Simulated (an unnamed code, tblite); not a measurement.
# Ga4Bi3As with GFN2-xTB from a Python script

These are simulated results from tblite 0.8.0, not measurements. The cell was built from a prototype and was relaxed with r2SCAN in plane waves (unnamed code). It may be hypothetical. All runs are without spin polarisation.

It is orthorhombic, Pmm2 (No. 25); a = 4.364 Å, b = 8.767 Å, c = 6.173 Å in the conventional setting, 29.52 Å³ an atom. As is surrounded by 4 Ga at 2.49–2.56 Å; Ga is surrounded by 2 As at 2.56 Å and 2 Bi at 2.73 Å; Bi is surrounded by 4 Ga at 2.71–2.73 Å; Ga is surrounded by 1 As at 2.49 Å and 3 Bi at 2.72–2.78 Å; Bi is surrounded by 4 Ga at 2.73–2.78 Å; Ga is surrounded by 4 Bi at 2.71–2.73 Å.

tblite solves periodic systems at the zone centre alone, so the script builds a cluster of 2×1×2 conventional cells (32 atoms), which folds in a coarse mesh of k points.

Input script:

```python
import json
from ase import Atoms
from ase.build import make_supercell
from ase.units import Bohr, GPa, Hartree
from tblite.interface import Calculator

atoms = Atoms(['As', 'Ga', 'Bi', 'Ga', 'Bi', 'Ga', 'Bi', 'Ga'],
              cell=[[4.36364271, 0.0, 0.0], [0.0, 8.76693581, 0.0], [0.0, 0.0, 6.17306659]],
              scaled_positions=[[0.0, 0.0, 0.000284293], [0.5, 0.0, 0.784355905], [0.5, 0.760586508, 0.500909169], [0.0, 0.770335629, 0.236855316], [0.0, 0.5, 0.002415509], [0.5, 0.5, 0.737415323], [0.5, 0.239413492, 0.500909169], [0.0, 0.229664371, 0.236855316]],
              pbc=True)
cluster = make_supercell(atoms, [[2, 0, 0], [0, 1, 0], [0, 0, 2]])
calc = Calculator('GFN2-xTB', cluster.numbers, cluster.positions / Bohr, lattice=cluster.cell[:] / Bohr, periodic=cluster.pbc)
calc.set('temperature', 0.02 / Hartree)
calc.set('max-iter', 150)
res = calc.singlepoint()
levels = res.get('orbital-energies') * Hartree
nv = round(res.get('orbital-occupations').sum() / 2)
cells = len(cluster) // len(atoms)
out = {'energy_per_cell': res.get('energy') * Hartree / cells, 'homo': levels[nv - 1], 'lumo': levels[nv],
       'stress': (-res.get('virial') * Hartree / cluster.get_volume() / GPa).tolist(), 'charges': res.get('charges')[:len(atoms)].tolist(), 'electrons': 2 * nv / cells}
json.dump(out, open('results.json', 'w'))
for key, value in out.items():
    print(key, value)
```

Command: `python run.py`.

What it printed:

```
------------------------------------------------------------
  cycle        total energy    energy error   density error
------------------------------------------------------------
      1     -56.69728271968  -5.6850132E+01   2.0488239E-01
      2     -56.76868830475  -7.1405585E-02   3.4918286E-01
      3     -57.30860584919  -5.3991754E-01   1.5859157E-01
      4     -57.33159538214  -2.2989533E-02   1.0437785E-01
      5     -57.35724810427  -2.5652722E-02   5.7053047E-02
      6     -57.36317139256  -5.9232883E-03   4.5283905E-02
      7     -57.36668968212  -3.5182896E-03   2.2501454E-02
      8     -57.36848387053  -1.7941884E-03   1.7871218E-02
      9     -57.36853484080  -5.0970266E-05   1.7831336E-02
     10     -57.36877631725  -2.4147645E-04   1.7967966E-02
     11     -57.36857341983   2.0289743E-04   1.7656864E-02
     12     -57.36739329766   1.1801222E-03   1.5813343E-02
     13     -57.36649391529   8.9938237E-04   6.0156643E-03
     14     -57.36597784315   5.1607214E-04   7.9878829E-03
     15     -57.36643942441  -4.6158126E-04   2.3534036E-03
     16     -57.36642150809   1.7916314E-05   2.1004774E-03
     17     -57.36644995682  -2.8448724E-05   6.6837338E-04
     18     -57.36645035095  -3.9413199E-07   3.3454823E-04
     19     -57.36645068820  -3.3725452E-07   1.7000891E-04
     20     -57.36645079344  -1.0523836E-07   6.8629153E-05
     21     -57.36645081092  -1.7477262E-08   3.1953014E-05
     22     -57.36645081131  -3.9369041E-10   2.3824616E-05
     23     -57.36645081212  -8.1100637E-10   1.5545562E-05
------------------------------------------------------------

energy_per_cell -390.2551594741426
homo -7.1274685343497675
lumo -7.049244551930661
stress [[9.806245476548604, -2.586323058847293e-07, 9.63948703918556e-08], [-2.5863230589285677e-07, 9.767652750204693, -4.974192487612331e-06], [9.639487022811332e-08, -4.974192487721417e-06, 6.018603801328244]]
charges [-0.08034856049189398, 0.04316618262974087, 0.02355603777858306, 0.008290720069466628, 0.027714611558372848, -0.05423948086792135, 0.023549556699115737, 0.008286139716354946]
electrons 32.0
```

The cycle table is in hartree for the whole cluster, and the lines after it are in eV (the energy for one cell). The printed stress is in GPa and positive in compression, and the pressure is its mean diagonal.

GFN2-xTB gives a gap of 0.08 eV. On the same cell, plane-wave PBE (unnamed code, 6×4×4 k points and the special points) gives no gap (an overlap of 0.44 eV at the points read) and r2SCAN no gap (an overlap of 0.22 eV at the points read); on shared hosts these took about 83 and 160 core-seconds on the 8-atom cell. Spin-orbit coupling, left out in all these runs, can cut or reorder the gap by tenths of an eV, up to about 1 eV with Pb or Bi.

The same script was run on cells scaled at fixed shape and fractional coordinates:

```tsv
volume (Å³/atom)	energy (meV/atom)	pressure (GPa, positive in compression)	gap (eV)
25.98	314.0	21.26	0.12
27.75	121.9	13.86	0.10
29.52	0.0	8.53	0.08
31.29	-68.8	3.66	0.07
33.06	-107.6	1.38	0.05
```

The minimum lies beyond the largest of these volumes.

xTB was fitted mostly to molecules, and a small cluster samples few k points, so gaps, pressures and kinks along a curve can be far from a solid's.

Spin-orbit coupling is left out; in compounds of Pb, Bi, Tl or Hg it can lower a gap by up to about 1 eV, split its edges or invert the bands.
